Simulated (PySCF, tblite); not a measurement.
# C₇H₆O₂S: diradical character, part 2 of 3

tblite 0.8.0 and PySCF 2.14.0. Atoms count from 0. Earlier steps stand in the parts before.

## (7) Diradical character: CASSCF and SC-NEVPT2/def2-SVP (4,4), geometry of multiplicity 3

The job: settings as JSON, then the geometry in Å.

```
{"job": {"kind": "cas", "basis": "def2-SVP", "active": "natural", "max": 4, "thr": 0.006, "orbitals": "low"}, "charge": 0, "high_spin_multiplicity": 3}
O     -1.864992     2.178414    -0.855072
C     -1.500636     1.081914    -0.405413
C     -0.090780     0.735940    -0.305782
C      0.335364    -0.488869     0.204315
S      2.016724    -0.967039     0.356018
C      2.909184     0.446695    -0.305896
C     -0.609077    -1.434241     0.640447
C     -2.036387    -1.181268     0.576695
O     -2.860075    -2.026288     0.964765
C     -2.458115     0.094691     0.043604
H      0.604233     1.499896    -0.654397
H      2.729613     1.354948     0.287098
H      3.972327     0.181118    -0.231341
H      2.661722     0.623727    -1.362386
H     -0.299789    -2.400911     1.045150
H     -3.524612     0.319160    -0.020626
```

Level: CASSCF and SC-NEVPT2/def2-SVP spin states, gas phase.

The log of the run:

```text
start orbitals: natural orbitals of the high-spin HF determinant (converged)
active space: 4 electrons in 4 orbitals, 38 closed; orbitals optimised for multiplicities 1
macro   0  E = -815.2252585974  dE =  0.000e+00  |g| = 4.353e-01
macro   1  E = -815.2834457471  dE = -5.819e-02  |g| = 1.579e-01
macro   2  E = -815.2965140402  dE = -1.307e-02  |g| = 1.583e-01
macro   3  E = -815.3023816569  dE = -5.868e-03  |g| = 1.312e-01
macro   4  E = -815.3087147515  dE = -6.333e-03  |g| = 5.404e-02
macro   5  E = -815.3100808260  dE = -1.366e-03  |g| = 3.467e-02
macro   6  E = -815.3103448090  dE = -2.640e-04  |g| = 2.033e-02
macro   7  E = -815.3104073937  dE = -6.258e-05  |g| = 5.966e-03
macro   8  E = -815.3104130792  dE = -5.685e-06  |g| = 2.513e-03
macro   9  E = -815.3104142279  dE = -1.149e-06  |g| = 1.317e-03
macro  10  E = -815.3104145329  dE = -3.051e-07  |g| = 6.392e-04
macro  11  E = -815.3104146393  dE = -1.064e-07  |g| = 2.877e-04
macro  12  E = -815.3104146598  dE = -2.046e-08  |g| = 1.262e-04
CASSCF converged, mean energy = -815.3104146598
2S+1 = 3  root 0  E(CAS) = -815.31565434  E(NEVPT2) = -816.65140393  occupations 1.910 1.000 1.000 0.090
2S+1 = 3  root 1  E(CAS) = -815.19001058  E(NEVPT2) = -816.53310615  occupations 1.353 1.239 1.000 0.408
2S+1 = 1  root 0  E(CAS) = -815.31041466  E(NEVPT2) = -816.64440378  occupations 1.906 1.063 0.938 0.094
2S+1 = 1  root 1  E(CAS) = -815.19917718  E(NEVPT2) = -816.54975634  occupations 1.479 1.333 0.855 0.333
2S+1 = 1  root 2  E(CAS) = -815.12175102  E(NEVPT2) = -816.62660976  occupations 1.990 1.664 0.333 0.014
D(spin-spin) = -0.0630 cm-1, E/D = 0.307
D(spin-orbit) = 0.0000 cm-1, D(total) = -0.0630 cm-1, E/D = 0.307
```

It took 26 s on 1 thread of Arm Neoverse N1, shared host; peak memory 0.49 GiB.

J and the spin gap of this run are not to be taken as properties: the orbitals were optimised for multiplicity 1 alone, so the other state lies too high.

## (8) Diradical character: PBE0/def2-SVP, geometry of multiplicity 3

The job, as its differences from that of step 7:

```diff
@@ -1,2 +1,2 @@
-{"job": {"kind": "cas", "basis": "def2-SVP", "active": "natural", "max": 4, "thr": 0.006, "orbitals": "low"}, "charge": 0, "high_spin_multiplicity": 3}
+{"job": {"kind": "bs", "xc": "PBE0", "basis": "def2-SVP", "rks": true, "grid": 1}, "charge": 0, "high_spin_multiplicity": 3}
 O     -1.864992     2.178414    -0.855072
```

Level: PBE0/def2-SVP high-spin, broken-symmetry and restricted single points, gas phase.

The log of the run:

```text
high-spin state, multiplicity 3
final grid: 67768 points
cycle   1  E = -817.8524010699  dE = -5.508e-02  |g| = 8.970e-02  |ddm| = 9.452e-01
cycle   2  E = -817.8567592605  dE = -4.358e-03  |g| = 1.056e-01  |ddm| = 2.396e-01
cycle   3  E = -817.8621954730  dE = -5.436e-03  |g| = 3.552e-02  |ddm| = 1.551e-01
cycle   4  E = -817.8633033621  dE = -1.108e-03  |g| = 2.774e-02  |ddm| = 6.646e-02
cycle   5  E = -817.8641074728  dE = -8.041e-04  |g| = 8.950e-03  |ddm| = 8.838e-02
cycle   6  E = -817.8641774753  dE = -7.000e-05  |g| = 3.064e-03  |ddm| = 1.952e-02
cycle   7  E = -817.8641847550  dE = -7.280e-06  |g| = 1.776e-03  |ddm| = 7.384e-03
cycle   8  E = -817.8641880245  dE = -3.270e-06  |g| = 7.235e-04  |ddm| = 4.112e-03
cycle   9  E = -817.8641887581  dE = -7.336e-07  |g| = 3.851e-04  |ddm| = 2.286e-03
cycle  10  E = -817.8641889380  dE = -1.799e-07  |g| = 2.524e-04  |ddm| = 1.051e-03
cycle  11  E = -817.8641889962  dE = -5.820e-08  |g| = 9.998e-05  |ddm| = 6.455e-04
cycle  12  E = -817.8641890093  dE = -1.306e-08  |g| = 5.448e-05  |ddm| = 3.456e-04
cycle  13  E = -817.8641890123  dE = -2.997e-09  |g| = 2.428e-05  |ddm| = 1.489e-04
converged SCF energy = -817.8641890123

broken-symmetry state, M_S = 0, start: spins of the second site flipped
final grid: 67768 points
cycle   1  E = -817.8487402946  dE = -8.544e-03  |g| = 4.725e-02  |ddm| = 2.527e-01
cycle   2  E = -817.8463809184  dE =  2.359e-03  |g| = 1.020e-01  |ddm| = 2.189e-01
cycle   3  E = -817.8509832638  dE = -4.602e-03  |g| = 1.310e-02  |ddm| = 1.311e-01
cycle   4  E = -817.8511846509  dE = -2.014e-04  |g| = 1.582e-02  |ddm| = 4.694e-02
cycle   5  E = -817.8513408583  dE = -1.562e-04  |g| = 4.393e-03  |ddm| = 2.897e-02
cycle   6  E = -817.8513660314  dE = -2.517e-05  |g| = 2.573e-03  |ddm| = 1.115e-02
cycle   7  E = -817.8513864738  dE = -2.044e-05  |g| = 1.567e-03  |ddm| = 9.973e-03
cycle   8  E = -817.8513994554  dE = -1.298e-05  |g| = 1.349e-03  |ddm| = 7.896e-03
cycle   9  E = -817.8514117211  dE = -1.227e-05  |g| = 1.038e-03  |ddm| = 8.768e-03
cycle  10  E = -817.8514251908  dE = -1.347e-05  |g| = 6.960e-04  |ddm| = 1.308e-02
cycle  11  E = -817.8514339910  dE = -8.800e-06  |g| = 5.494e-04  |ddm| = 1.783e-02
cycle  12  E = -817.8514345623  dE = -5.713e-07  |g| = 1.209e-04  |ddm| = 3.627e-03
cycle  13  E = -817.8514346089  dE = -4.664e-08  |g| = 1.225e-04  |ddm| = 1.165e-03
cycle  14  E = -817.8514346230  dE = -1.408e-08  |g| = 4.044e-05  |ddm| = 5.216e-04
cycle  15  E = -817.8514346228  dE =  2.058e-10  |g| = 3.401e-05  |ddm| = 1.755e-04
converged SCF energy = -817.8514346228

<S^2> high spin = 2.0817, broken symmetry = 1.0353
E(HS) - E(BS) = -2799.26 cm-1
J_noodleman = 2799.26 cm-1
J_unprojected = 1399.63 cm-1
J_yamaguchi = 2675.18 cm-1

restricted closed-shell singlet
final grid: 67768 points
cycle   1  E = -817.2359498584  dE =  5.105e-01  |g| = 1.327e+00  |ddm| = 2.512e+00
cycle   2  E = -814.6496117784  dE =  2.586e+00  |g| = 3.088e+00  |ddm| = 5.308e+00
cycle   3  E = -817.5693225756  dE = -2.920e+00  |g| = 8.734e-01  |ddm| = 4.114e+00
cycle   4  E = -817.6477462906  dE = -7.842e-02  |g| = 7.717e-01  |ddm| = 1.907e+00
cycle   5  E = -817.7246387586  dE = -7.689e-02  |g| = 5.264e-01  |ddm| = 1.645e+00
cycle   6  E = -817.7896970104  dE = -6.506e-02  |g| = 2.398e-01  |ddm| = 9.236e-01
cycle   7  E = -817.8006905635  dE = -1.099e-02  |g| = 1.673e-01  |ddm| = 3.257e-01
cycle   8  E = -817.8009964563  dE = -3.059e-04  |g| = 1.932e-01  |ddm| = 4.260e-01
cycle   9  E = -817.8045053131  dE = -3.509e-03  |g| = 1.494e-01  |ddm| = 1.052e-01
cycle  10  E = -817.8063124071  dE = -1.807e-03  |g| = 1.252e-01  |ddm| = 5.145e-02
cycle  11  E = -817.8098235011  dE = -3.511e-03  |g| = 5.488e-02  |ddm| = 1.099e-01
cycle  12  E = -817.8103833868  dE = -5.599e-04  |g| = 2.921e-02  |ddm| = 5.679e-02
cycle  13  E = -817.8106012943  dE = -2.179e-04  |g| = 8.442e-03  |ddm| = 3.394e-02
cycle  14  E = -817.8106187252  dE = -1.743e-05  |g| = 3.261e-03  |ddm| = 9.556e-03
cycle  15  E = -817.8106213496  dE = -2.624e-06  |g| = 1.232e-03  |ddm| = 4.039e-03
cycle  16  E = -817.8106218658  dE = -5.162e-07  |g| = 1.290e-04  |ddm| = 2.576e-03
cycle  17  E = -817.8106219613  dE = -9.550e-08  |g| = 9.860e-05  |ddm| = 1.747e-03
cycle  18  E = -817.8106220154  dE = -5.404e-08  |g| = 9.685e-05  |ddm| = 9.510e-04
cycle  19  E = -817.8106219764  dE =  3.899e-08  |g| = 1.013e-04  |ddm| = 6.782e-04
cycle  20  E = -817.8106215697  dE =  4.067e-07  |g| = 1.309e-04  |ddm| = 8.732e-03
cycle  21  E = -817.8106213237  dE =  2.460e-07  |g| = 7.900e-05  |ddm| = 1.002e-02
cycle  22  E = -817.8106213270  dE = -3.262e-09  |g| = 3.886e-05  |ddm| = 1.960e-04
converged SCF energy = -817.8106213270
```

It took 86 s on 1 thread of Arm Neoverse N1, shared host; peak memory 0.67 GiB.

In short:

| quantity | value |
| --- | --- |
| J (Yamaguchi) | 2675 cm⁻¹ |
| low less high spin, projected | 15.9 kcal/mol |
| closed shell less high spin (no spin gap: the broken-symmetry state lies far lower) | 33.6 kcal/mol |

## (9) Diradical character: CASSCF and SC-NEVPT2/def2-SVP (2,2) in toluene, geometry of multiplicity 3

The job, as its differences from that of step 8:

```diff
@@ -1,2 +1,2 @@
-{"job": {"kind": "bs", "xc": "PBE0", "basis": "def2-SVP", "rks": true, "grid": 1}, "charge": 0, "high_spin_multiplicity": 3}
+{"job": {"kind": "cas", "basis": "def2-SVP", "active": "magnetic", "solvent": "toluene"}, "charge": 0, "high_spin_multiplicity": 3}
 O     -1.864992     2.178414    -0.855072
```

With the program's defaults for keys left out, this is: CASSCF and SC-NEVPT2/def2-SVP spin states, IEF-PCM toluene.

The log of the run:

```text
start orbitals: natural orbitals of the high-spin HF determinant (converged)
active space: 2 electrons in 2 orbitals, 39 closed; orbitals optimised for multiplicities 3 1
macro   0  E = -815.2326322845  dE =  0.000e+00  |g| = 2.905e-01
macro   1  E = -815.2627749951  dE = -3.014e-02  |g| = 1.880e-01
macro   2  E = -815.2733485648  dE = -1.057e-02  |g| = 1.340e-01
macro   3  E = -815.2788552937  dE = -5.507e-03  |g| = 9.753e-02
macro   4  E = -815.2841119416  dE = -5.257e-03  |g| = 1.289e-01
macro   5  E = -815.2876537229  dE = -3.542e-03  |g| = 6.392e-02
macro   6  E = -815.2883949797  dE = -7.413e-04  |g| = 2.470e-02
macro   7  E = -815.2886007787  dE = -2.058e-04  |g| = 1.122e-02
macro   8  E = -815.2886459058  dE = -4.513e-05  |g| = 8.406e-03
macro   9  E = -815.2886947520  dE = -4.885e-05  |g| = 7.180e-03
macro  10  E = -815.2887115653  dE = -1.681e-05  |g| = 6.114e-03
macro  11  E = -815.2887183573  dE = -6.792e-06  |g| = 2.415e-03
macro  12  E = -815.2887197260  dE = -1.369e-06  |g| = 1.281e-03
macro  13  E = -815.2887199902  dE = -2.641e-07  |g| = 4.478e-04
macro  14  E = -815.2887200405  dE = -5.036e-08  |g| = 2.250e-04
CASSCF converged, mean energy = -815.2887200405
2S+1 = 3  root 0  E(CAS) = -815.29376159  E(NEVPT2) = -816.66242302  occupations 1.000 1.000
2S+1 = 1  root 0  E(CAS) = -815.28367849  E(NEVPT2) = -816.65549993  occupations 1.146 0.854
2S+1 = 1  root 1  E(CAS) = -815.08491942  E(NEVPT2) = -816.65471559  occupations 1.895 0.105
2S+1 = 1  root 2  E(CAS) = -815.05686550  E(NEVPT2) = -816.61186150  occupations 1.900 0.100
D(spin-spin) = -0.0755 cm-1, E/D = 0.161
D(spin-orbit) = 0.0000 cm-1, D(total) = -0.0755 cm-1, E/D = 0.161
```

Wall time 43 s (1 thread of Arm Neoverse N1, shared host); peak memory 0.56 GiB.

The solvent's field is frozen at that of the high-spin determinant; only differences between these total energies have meaning.

In short:

```csv
quantity,value
J (CASSCF),1106 cm⁻¹
J (NEVPT2),760 cm⁻¹
low less high spin (NEVPT2),4.3 kcal/mol
diradical index y0,0.85
zero-field D,-0.075 cm⁻¹
```

## (10) Diradical character (C₇H₆O₂S (quartet)): CASSCF and SC-NEVPT2/def2-SVP, geometry of multiplicity 3

The job, as its differences from that of step 9:

```diff
@@ -1,2 +1,2 @@
-{"job": {"kind": "cas", "basis": "def2-SVP", "active": "magnetic", "solvent": "toluene"}, "charge": 0, "high_spin_multiplicity": 3}
+{"job": {"kind": "cas", "basis": "def2-SVP", "active": "magnetic"}, "charge": 0, "high_spin_multiplicity": 4}
 O     -1.864992     2.178414    -0.855072
```

With the program's defaults for keys left out, this is: CASSCF and SC-NEVPT2/def2-SVP spin states, gas phase.

The log of the run:

```text
RuntimeError: Electron number 80 and spin 3 are not consistent
Note mol.spin = 2S = Nalpha - Nbeta, not 2S+1
```

Hardware: 1 thread of Arm Neoverse N1, shared host.

Diagnosis: Charge and multiplicity don't fit the number of electrons: an even count needs an odd multiplicity, and the reverse. The remedy is to mend the charge or the multiplicity.

## (11) Diradical character: CASSCF and SC-NEVPT2/def2-SVP (2,2), geometry of multiplicity 1

The job: settings as JSON, then the geometry in Å.

```
{"job": {"kind": "cas", "basis": "def2-SVP", "active": "magnetic"}, "charge": 0, "high_spin_multiplicity": 3}
O     -1.868028     2.186754    -0.839018
C     -1.506681     1.101781    -0.402803
C     -0.085030     0.741148    -0.308556
C      0.334565    -0.484484     0.197970
S      2.011824    -0.969833     0.342019
C      2.913295     0.439963    -0.314442
C     -0.606518    -1.436006     0.640167
C     -2.051360    -1.196571     0.589764
O     -2.858415    -2.031649     0.973666
C     -2.467213     0.099896     0.053197
H      0.611199     1.502710    -0.659723
H      2.737552     1.346975     0.281632
H      3.975159     0.168889    -0.240657
H      2.666407     0.621983    -1.370234
H     -0.288600    -2.401713     1.041000
H     -3.533452     0.328043    -0.006803
```

With the program's defaults for keys left out, this is: CASSCF and SC-NEVPT2/def2-SVP spin states, gas phase.

The log of the run:

```text
start orbitals: natural orbitals of the high-spin HF determinant (converged)
active space: 2 electrons in 2 orbitals, 39 closed; orbitals optimised for multiplicities 3 1
macro   0  E = -815.2361131491  dE =  0.000e+00  |g| = 2.707e-01
macro   1  E = -815.2707037128  dE = -3.459e-02  |g| = 1.774e-01
macro   2  E = -815.2802779861  dE = -9.574e-03  |g| = 1.677e-01
macro   3  E = -815.2830851431  dE = -2.807e-03  |g| = 6.754e-02
macro   4  E = -815.2839416798  dE = -8.565e-04  |g| = 3.199e-02
macro   5  E = -815.2844776488  dE = -5.360e-04  |g| = 2.242e-02
macro   6  E = -815.2848590741  dE = -3.814e-04  |g| = 2.770e-02
macro   7  E = -815.2852937250  dE = -4.347e-04  |g| = 3.079e-02
macro   8  E = -815.2854995548  dE = -2.058e-04  |g| = 1.725e-02
macro   9  E = -815.2855731757  dE = -7.362e-05  |g| = 7.307e-03
macro  10  E = -815.2855788506  dE = -5.675e-06  |g| = 3.331e-03
macro  11  E = -815.2855804755  dE = -1.625e-06  |g| = 1.173e-03
macro  12  E = -815.2855807324  dE = -2.568e-07  |g| = 6.918e-04
macro  13  E = -815.2855807799  dE = -4.754e-08  |g| = 3.063e-04
macro  14  E = -815.2855807900  dE = -1.013e-08  |g| = 8.811e-05
CASSCF converged, mean energy = -815.2855807900
2S+1 = 3  root 0  E(CAS) = -815.28983654  E(NEVPT2) = -816.65609459  occupations 1.000 1.000
2S+1 = 1  root 0  E(CAS) = -815.28132504  E(NEVPT2) = -816.65015799  occupations 1.144 0.856
2S+1 = 1  root 1  E(CAS) = -815.07054552  E(NEVPT2) = -816.64458832  occupations 1.884 0.116
2S+1 = 1  root 2  E(CAS) = -815.04716000  E(NEVPT2) = -816.60408328  occupations 1.889 0.111
D(spin-spin) = -0.0766 cm-1, E/D = 0.141
D(spin-orbit) = 0.0000 cm-1, D(total) = -0.0766 cm-1, E/D = 0.141
```

It took 42 s on 1 thread of Arm Neoverse N1, shared host; peak memory 0.66 GiB.

In short:

```csv
quantity,value
J (CASSCF),934 cm⁻¹
J (NEVPT2),651 cm⁻¹
low less high spin (NEVPT2),3.7 kcal/mol
diradical index y0,0.86
zero-field D,-0.077 cm⁻¹
```

[end of part 2 of 3]
